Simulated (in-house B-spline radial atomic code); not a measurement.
# Ts⁹⁺: excited configurations in jj coupling

How much energy does it take to promote electrons of Ts⁹⁺ to other shells? Each configuration is solved by itself and compared with the reference.

Program: in-house B-spline radial atomic code version 1. Level of theory: Dirac-Hartree-Fock, average of configuration, Fermi nucleus, basis-set limit. These are calculated values, not measurements, unless marked.

## Step 1: The atom as given

| Quantity | Value |
| --- | --- |
| element | tennessine (Z = 117) |
| charge | +9 |
| electrons | 108 |
| configuration | 1s2 2s2 2p6 3s2 3p6 3d10 4s2 4p6 4d10 4f14 5s2 5p6 5d10 5f14 6s2 6p6 6d-4 6d+2 7s2 |
| Hamiltonian | Dirac-Coulomb |
| nucleus | Fermi, rms radius 6.129 fm |

In configurations, a minus sign after the shell means j = l − 1/2 and a plus sign j = l + 1/2; the count of electrons follows.

The configuration is taken from the isoelectronic series, and need not be the lowest at this charge.

Settings of the run:

```ini
Z = 117
electrons = 108.0
configuration = 1s2 2s2 2p6 3s2 3p6 3d10 4s2 4p6 4d10 4f14 5s2 5p6 5d10 5f14 6s2 6p6 6d-4 6d+2 7s2
hamiltonian = dirac
method = hf
spin_polarised = False
nucleus = fermi
rms_radius = 6.128898200322215
mass_number = 294
atomic_mass = 294.21084
speed_of_light = 137.035999084
```

From the earlier run of the reference: total energy -53471.332510 hartree. Levels, eight at most:

| orbital | occupation | energy (eV) | <r> (bohr) |
| --- | --- | --- | --- |
| 6s1/2 | 2 | -352.03 | 0.8227 |
| 6p1/2 | 2 | -301.77 | 0.8656 |
| 5f5/2 | 6 | -287.93 | 0.6170 |
| 5f7/2 | 8 | -277.98 | 0.6290 |
| 6p3/2 | 4 | -223.53 | 1.050 |
| 6d3/2 | 4 | -159.50 | 1.201 |
| 6d5/2 | 2 | -151.47 | 1.259 |
| 7s1/2 | 2 | -133.66 | 1.618 |

## Step 2: Run with 1s2 2s2 2p6 3s2 3p6 3d10 4s2 4p6 4d10 4f14 5s2 5p6 5d10 5f-5 5f+8 6s2 6p6 6d-1 6d+5 7s2 9f+1

Settings of the run:

```ini
Z = 117
electrons = 108.0
configuration = 1s2 2s2 2p6 3s2 3p6 3d10 4s2 4p6 4d10 4f14 5s2 5p6 5d10 5f-5 5f+8 6s2 6p6 6d-1 6d+5 7s2 9f+1
hamiltonian = dirac
method = hf
spin_polarised = False
nucleus = fermi
rms_radius = 6.128898200322215
mass_number = 294
atomic_mass = 294.21084
speed_of_light = 137.035999084
```

Results of the run (chosen fields of its result record, rounded):

```text
{
  "status": "converged",
  "iterations": 9,
  "energy [hartree]": {"total": -53461.1261169, "kinetic": 80600.3370029, "nuclear": -151412.360336, "coulomb": 18079.4787605, "exact_exchange": -728.581544041},
  "breit [hartree]": {"gaunt": 106.0055, "retardation": -10.52284, "frequency_dependence": -3.083078},
  "qed [hartree]": {"uehling": -43.67541, "wichmann_kroll": 2.813238},
  "recoil [hartree]": 0.04428318,
  "orbitals [hartree, bohr; first row names the columns]": [
    ["name", "occ", "eps", "<r>"],
    ["1s1/2", 2.0, -7993.7242, 0.0089872],
    ["2s1/2", 2.0, -1675.4579, 0.036795],
    ["2p1/2", 2.0, -1637.5879, 0.028064],
    ["2p3/2", 4.0, -1121.9297, 0.042393],
    ["3s1/2", 2.0, -462.66079, 0.098371],
    ["3p1/2", 2.0, -443.19692, 0.09041],
    ["3p3/2", 4.0, -316.74019, 0.11588],
    ["3d3/2", 4.0, -285.46976, 0.098626],
    ["3d5/2", 6.0, -265.33586, 0.10535],
    ["4s1/2", 2.0, -141.86675, 0.21134],
    ["4p1/2", 2.0, -131.99799, 0.20633],
    ["4p3/2", 4.0, -95.123223, 0.2514],
    ["4d3/2", 4.0, -79.594766, 0.24246],
    ["4d5/2", 6.0, -73.951309, 0.25411],
    ["4f5/2", 6.0, -53.67881, 0.2333],
    ["4f7/2", 8.0, -52.040286, 0.23839],
    ["5s1/2", 2.0, -43.839087, 0.41659],
    ["5p1/2", 2.0, -39.164707, 0.42133],
    ["5p3/2", 4.0, -28.346497, 0.50542],
    ["5d3/2", 4.0, -21.358668, 0.52919],
    ["5d5/2", 6.0, -19.953547, 0.55251],
    ["5f5/2", 5.0, -11.499782, 0.60856],
    ["5f7/2", 8.0, -11.187736, 0.62306],
    ["6s1/2", 2.0, -13.75396, 0.81477],
    ["6p1/2", 2.0, -11.739174, 0.85016],
    ["6p3/2", 4.0, -9.0009065, 1.034],
    ["6d3/2", 1.0, -6.4529766, 1.169],
    ["6d5/2", 5.0, -6.1844693, 1.2213],
    ["7s1/2", 2.0, -5.3806891, 1.5701],
    ["9f7/2", 1.0, -1.0183701, 6.8348]
  ],
  "sum_r [bohr^k]": {"-1": 1295.553, "1": 51.70048, "2": 88.73656},
  "energy_minus_base [hartree]": 10.2063931
}
```

Run time: 1.4 s. Hardware: 1 thread, shared host.

energy_minus_base is the energy less that of the reference run.

## Step 3: Run with 1s2 2s2 2p6 3s2 3p6 3d10 4s2 4p6 4d10 4f14 5s2 5p6 5d10 5f14 6s2 6p-2 6p+3 6d-3 6d+3 7s2 9p+1

Settings of the run:

```ini
Z = 117
electrons = 108.0
configuration = 1s2 2s2 2p6 3s2 3p6 3d10 4s2 4p6 4d10 4f14 5s2 5p6 5d10 5f14 6s2 6p-2 6p+3 6d-3 6d+3 7s2 9p+1
hamiltonian = dirac
method = hf
spin_polarised = False
nucleus = fermi
rms_radius = 6.128898200322215
mass_number = 294
atomic_mass = 294.21084
speed_of_light = 137.035999084
```

Main fields:

```text
{
  "status": "converged",
  "iterations": 9,
  "energy [hartree]": {"total": -53464.3481381, "kinetic": 80601.8826008, "nuclear": -151460.269864, "coulomb": 18123.163833, "exact_exchange": -729.124708302},
  "breit [hartree]": {"gaunt": 105.9926, "retardation": -10.51847, "frequency_dependence": -3.078826},
  "qed [hartree]": {"uehling": -43.67386, "wichmann_kroll": 2.813126},
  "recoil [hartree]": 0.04427868,
  "orbitals [hartree, bohr; first row names the columns]": [
    ["name", "occ", "eps", "<r>"],
    ["1s1/2", 2.0, -7993.2967, 0.0089872],
    ["2s1/2", 2.0, -1674.9872, 0.036795],
    ["2p1/2", 2.0, -1637.1381, 0.028064],
    ["2p3/2", 4.0, -1121.444, 0.042392],
    ["3s1/2", 2.0, -462.15123, 0.098372],
    ["3p1/2", 2.0, -442.70252, 0.09041],
    ["3p3/2", 4.0, -316.22575, 0.11588],
    ["3d3/2", 4.0, -284.99068, 0.098626],
    ["3d5/2", 6.0, -264.81567, 0.10535],
    ["4s1/2", 2.0, -141.37366, 0.21136],
    ["4p1/2", 2.0, -131.52164, 0.20634],
    ["4p3/2", 4.0, -94.636572, 0.25146],
    ["4d3/2", 4.0, -79.134263, 0.2425],
    ["4d5/2", 6.0, -73.46243, 0.25419],
    ["4f5/2", 6.0, -53.221915, 0.2331],
    ["4f7/2", 8.0, -51.548766, 0.23848],
    ["5s1/2", 2.0, -43.398487, 0.41709],
    ["5p1/2", 2.0, -38.784008, 0.42185],
    ["5p3/2", 4.0, -27.931734, 0.50726],
    ["5d3/2", 4.0, -21.085076, 0.5307],
    ["5d5/2", 6.0, -19.555686, 0.55453],
    ["5f5/2", 6.0, -11.185091, 0.61456],
    ["5f7/2", 8.0, -10.825689, 0.6271],
    ["6s1/2", 2.0, -13.454387, 0.81782],
    ["6p1/2", 2.0, -11.594158, 0.85865],
    ["6p3/2", 3.0, -8.756463, 1.0405],
    ["6d3/2", 3.0, -6.3218216, 1.1807],
    ["6d5/2", 3.0, -5.9960559, 1.2385],
    ["7s1/2", 2.0, -5.2737574, 1.5842],
    ["9p3/2", 1.0, -1.501471, 4.9706]
  ],
  "sum_r [bohr^k]": {"-1": 1295.962, "1": 49.55976, "2": 63.31349},
  "energy_minus_base [hartree]": 6.98437193
}
```

Run time: 1.4 s. Hardware: 1 thread, shared host.

## Step 4: 1s2 2s2 2p6 3s2 3p6 3d10 4s2 4p6 4d10 4f14 5s2 5p6 5d-3 5d+6 5f14 6s2 6p6 6d-2 6d+4 7s2 9g+1

Settings of the run:

```ini
Z = 117
electrons = 108.0
configuration = 1s2 2s2 2p6 3s2 3p6 3d10 4s2 4p6 4d10 4f14 5s2 5p6 5d-3 5d+6 5f14 6s2 6p6 6d-2 6d+4 7s2 9g+1
hamiltonian = dirac
method = hf
spin_polarised = False
nucleus = fermi
rms_radius = 6.128898200322215
mass_number = 294
atomic_mass = 294.21084
speed_of_light = 137.035999084
```

Main fields:

```text
{
  "status": "converged",
  "iterations": 9,
  "energy [hartree]": {"total": -53451.2839826, "kinetic": 80588.2716269, "nuclear": -151378.656421, "coulomb": 18066.2498573, "exact_exchange": -727.149045446},
  "breit [hartree]": {"gaunt": 105.9662, "retardation": -10.51703, "frequency_dependence": -3.083043},
  "qed [hartree]": {"uehling": -43.67642, "wichmann_kroll": 2.8133},
  "recoil [hartree]": 0.04430263,
  "orbitals [hartree, bohr; first row names the columns]": [
    ["name", "occ", "eps", "<r>"],
    ["1s1/2", 2.0, -7994.0191, 0.0089872],
    ["2s1/2", 2.0, -1675.7199, 0.036794],
    ["2p1/2", 2.0, -1637.8554, 0.028064],
    ["2p3/2", 4.0, -1122.1835, 0.042391],
    ["3s1/2", 2.0, -462.82687, 0.098366],
    ["3p1/2", 2.0, -443.37426, 0.090406],
    ["3p3/2", 4.0, -316.89495, 0.11587],
    ["3d3/2", 4.0, -285.64213, 0.098628],
    ["3d5/2", 6.0, -265.49516, 0.10534],
    ["4s1/2", 2.0, -141.99786, 0.21133],
    ["4p1/2", 2.0, -132.11952, 0.20633],
    ["4p3/2", 4.0, -95.25445, 0.25137],
    ["4d3/2", 4.0, -79.704575, 0.24271],
    ["4d5/2", 6.0, -74.081244, 0.25407],
    ["4f5/2", 6.0, -53.822988, 0.23295],
    ["4f7/2", 8.0, -52.167578, 0.23835],
    ["5s1/2", 2.0, -43.906187, 0.41629],
    ["5p1/2", 2.0, -39.176689, 0.42078],
    ["5p3/2", 4.0, -28.399824, 0.50511],
    ["5d3/2", 3.0, -21.513236, 0.52719],
    ["5d5/2", 6.0, -20.011821, 0.55198],
    ["5f5/2", 6.0, -11.497939, 0.60935],
    ["5f7/2", 8.0, -11.24277, 0.62139],
    ["6s1/2", 2.0, -13.791782, 0.81429],
    ["6p1/2", 2.0, -11.816683, 0.85179],
    ["6p3/2", 4.0, -9.0013904, 1.0327],
    ["6d3/2", 2.0, -6.4866194, 1.1704],
    ["6d5/2", 4.0, -6.2079823, 1.2212],
    ["7s1/2", 2.0, -5.4089586, 1.5704],
    ["9g9/2", 1.0, -0.75085852, 8.9365]
  ],
  "sum_r [bohr^k]": {"-1": 1295.265, "1": 53.80674, "2": 127.0971},
  "energy_minus_base [hartree]": 20.0485275
}
```

It took 1.5 s on 1 thread, shared host.

## Step 5: Configuration 1s2 2s2 2p6 3s2 3p6 3d10 4s2 4p6 4d10 4f14 5s2 5p6 5d10 5f14 6s2 6p6 6d+6 7s2

Settings of the run:

```ini
Z = 117
electrons = 108.0
configuration = 1s2 2s2 2p6 3s2 3p6 3d10 4s2 4p6 4d10 4f14 5s2 5p6 5d10 5f14 6s2 6p6 6d+6 7s2
hamiltonian = dirac
method = hf
spin_polarised = False
nucleus = fermi
rms_radius = 6.128898200322215
mass_number = 294
atomic_mass = 294.21084
speed_of_light = 137.035999084
```

Main fields:

```text
{
  "status": "converged",
  "iterations": 9,
  "energy [hartree]": {"total": -53470.3143199, "kinetic": 80606.2930119, "nuclear": -151526.447511, "coulomb": 18181.5833033, "exact_exchange": -731.743124135},
  "breit [hartree]": {"gaunt": 105.9963, "retardation": -10.52119, "frequency_dependence": -3.082222},
  "qed [hartree]": {"uehling": -43.67298, "wichmann_kroll": 2.813086},
  "recoil [hartree]": 0.04428,
  "orbitals [hartree, bohr; first row names the columns]": [
    ["name", "occ", "eps", "<r>"],
    ["1s1/2", 2.0, -7992.7308, 0.0089872],
    ["2s1/2", 2.0, -1674.4326, 0.036795],
    ["2p1/2", 2.0, -1636.5692, 0.028064],
    ["2p3/2", 4.0, -1120.9005, 0.042392],
    ["3s1/2", 2.0, -461.60224, 0.098372],
    ["3p1/2", 2.0, -442.14681, 0.090411],
    ["3p3/2", 4.0, -315.68079, 0.11588],
    ["3d3/2", 4.0, -284.42596, 0.098631],
    ["3d5/2", 6.0, -264.27335, 0.10535],
    ["4s1/2", 2.0, -140.83168, 0.21136],
    ["4p1/2", 2.0, -130.96289, 0.20635],
    ["4p3/2", 4.0, -94.100518, 0.25144],
    ["4d3/2", 4.0, -78.569478, 0.24255],
    ["4d5/2", 6.0, -72.931097, 0.25416],
    ["4f5/2", 6.0, -52.6702, 0.23311],
    ["4f7/2", 8.0, -51.007829, 0.2385],
    ["5s1/2", 2.0, -42.870205, 0.41711],
    ["5p1/2", 2.0, -38.216765, 0.42209],
    ["5p3/2", 4.0, -27.423248, 0.50667],
    ["5d3/2", 4.0, -20.517901, 0.53138],
    ["5d5/2", 6.0, -19.0557, 0.55422],
    ["5f5/2", 6.0, -10.641285, 0.61399],
    ["5f7/2", 8.0, -10.322949, 0.63011],
    ["6s1/2", 2.0, -13.002998, 0.82158],
    ["6p1/2", 2.0, -10.982397, 0.85647],
    ["6p3/2", 4.0, -8.3881154, 1.0508],
    ["6d5/2", 6.0, -5.6311346, 1.2533],
    ["7s1/2", 2.0, -4.9440421, 1.6111]
  ],
  "sum_r [bohr^k]": {"-1": 1296.528, "1": 46.01027, "2": 38.19623},
  "energy_minus_base [hartree]": 1.01819017
}
```

It took 1.1 s on 1 thread, shared host.

## Step 6: 1s2 2s2 2p6 3s2 3p6 3d10 4s2 4p6 4d10 4f14 5s2 5p6 5d10 5f14 6s2 6p6 6d-2 6d+4 7s2

Settings of the run:

```ini
Z = 117
electrons = 108.0
configuration = 1s2 2s2 2p6 3s2 3p6 3d10 4s2 4p6 4d10 4f14 5s2 5p6 5d10 5f14 6s2 6p6 6d-2 6d+4 7s2
hamiltonian = dirac
method = hf
spin_polarised = False
nucleus = fermi
rms_radius = 6.128898200322215
mass_number = 294
atomic_mass = 294.21084
speed_of_light = 137.035999084
```

Main fields:

```text
{
  "status": "converged",
  "iterations": 9,
  "energy [hartree]": {"total": -53470.7980147, "kinetic": 80607.5831189, "nuclear": -151533.072729, "coulomb": 18185.3508695, "exact_exchange": -730.659273963},
  "breit [hartree]": {"gaunt": 106.0019, "retardation": -10.52111, "frequency_dependence": -3.081858},
  "qed [hartree]": {"uehling": -43.67255, "wichmann_kroll": 2.813058},
  "recoil [hartree]": 0.04427834,
  "orbitals [hartree, bohr; first row names the columns]": [
    ["name", "occ", "eps", "<r>"],
    ["1s1/2", 2.0, -7992.6711, 0.0089872],
    ["2s1/2", 2.0, -1674.3757, 0.036795],
    ["2p1/2", 2.0, -1636.5173, 0.028064],
    ["2p3/2", 4.0, -1120.8392, 0.042392],
    ["3s1/2", 2.0, -461.55246, 0.098372],
    ["3p1/2", 2.0, -442.09927, 0.090411],
    ["3p3/2", 4.0, -315.63036, 0.11588],
    ["3d3/2", 4.0, -284.3852, 0.098629],
    ["3d5/2", 6.0, -264.21885, 0.10535],
    ["4s1/2", 2.0, -140.78342, 0.21136],
    ["4p1/2", 2.0, -130.92319, 0.20635],
    ["4p3/2", 4.0, -94.050931, 0.25145],
    ["4d3/2", 4.0, -78.534855, 0.24252],
    ["4d5/2", 6.0, -72.875807, 0.25419],
    ["4f5/2", 6.0, -52.626862, 0.23312],
    ["4f7/2", 8.0, -50.957912, 0.23851],
    ["5s1/2", 2.0, -42.824183, 0.41711],
    ["5p1/2", 2.0, -38.191645, 0.42198],
    ["5p3/2", 4.0, -27.369829, 0.5068],
    ["5d3/2", 4.0, -20.497187, 0.5312],
    ["5d5/2", 6.0, -18.994592, 0.55508],
    ["5f5/2", 6.0, -10.611805, 0.61548],
    ["5f7/2", 8.0, -10.269765, 0.62955],
    ["6s1/2", 2.0, -12.970486, 0.82212],
    ["6p1/2", 2.0, -11.036444, 0.861],
    ["6p3/2", 4.0, -8.3015389, 1.0506],
    ["6d3/2", 2.0, -5.868723, 1.1983],
    ["6d5/2", 4.0, -5.5991678, 1.2557],
    ["7s1/2", 2.0, -4.9282519, 1.6144]
  ],
  "sum_r [bohr^k]": {"-1": 1296.584, "1": 45.93469, "2": 37.98805},
  "energy_minus_base [hartree]": 0.534495343
}
```

Run time: 1.2 s. Hardware: 1 thread, shared host.

## Step 7: All configurations in order

| net move | configuration | energy above the reference (eV) | largest <r> (bohr) |
| --- | --- | --- | --- |
| 2×6d3/2 → 2×6d5/2 | 1s2 2s2 2p6 3s2 3p6 3d10 4s2 4p6 4d10 4f14 5s2 5p6 5d10 5f14 6s2 6p6 6d-2 6d+4 7s2 | 14.544 | 1.61 |
| 4×6d3/2 → 4×6d5/2 | 1s2 2s2 2p6 3s2 3p6 3d10 4s2 4p6 4d10 4f14 5s2 5p6 5d10 5f14 6s2 6p6 6d+6 7s2 | 27.706 | 1.61 |
| 6d3/2, 6p3/2 → 6d5/2, 9p3/2 | 1s2 2s2 2p6 3s2 3p6 3d10 4s2 4p6 4d10 4f14 5s2 5p6 5d10 5f14 6s2 6p-2 6p+3 6d-3 6d+3 7s2 9p+1 | 190.05 | 4.97 |
| 5f5/2, 3×6d3/2 → 3×6d5/2, 9f7/2 | 1s2 2s2 2p6 3s2 3p6 3d10 4s2 4p6 4d10 4f14 5s2 5p6 5d10 5f-5 5f+8 6s2 6p6 6d-1 6d+5 7s2 9f+1 | 277.73 | 6.83 |
| 5d3/2, 2×6d3/2 → 2×6d5/2, 9g9/2 | 1s2 2s2 2p6 3s2 3p6 3d10 4s2 4p6 4d10 4f14 5s2 5p6 5d-3 5d+6 5f14 6s2 6p6 6d-2 6d+4 7s2 9g+1 | 545.55 | 8.94 |

**Reading.** At the bottom stands 2×6d3/2 → 2×6d5/2 (14.544 eV), at the top 5d3/2, 2×6d3/2 → 2×6d5/2, 9g9/2 (545.55 eV). 3 of them lie more than 2 % above the ionisation threshold that Koopmans' theorem gives (133.66 eV), where such states can decay by emitting an electron. Two partly filled shells share a symmetry and can mix in the average, which may lower the energy, for: 6d3/2, 6p3/2 → 6d5/2, 9p3/2; 5d3/2, 2×6d3/2 → 2×6d5/2, 9g9/2. These are averages over configurations, without correlation, not spectroscopic levels.
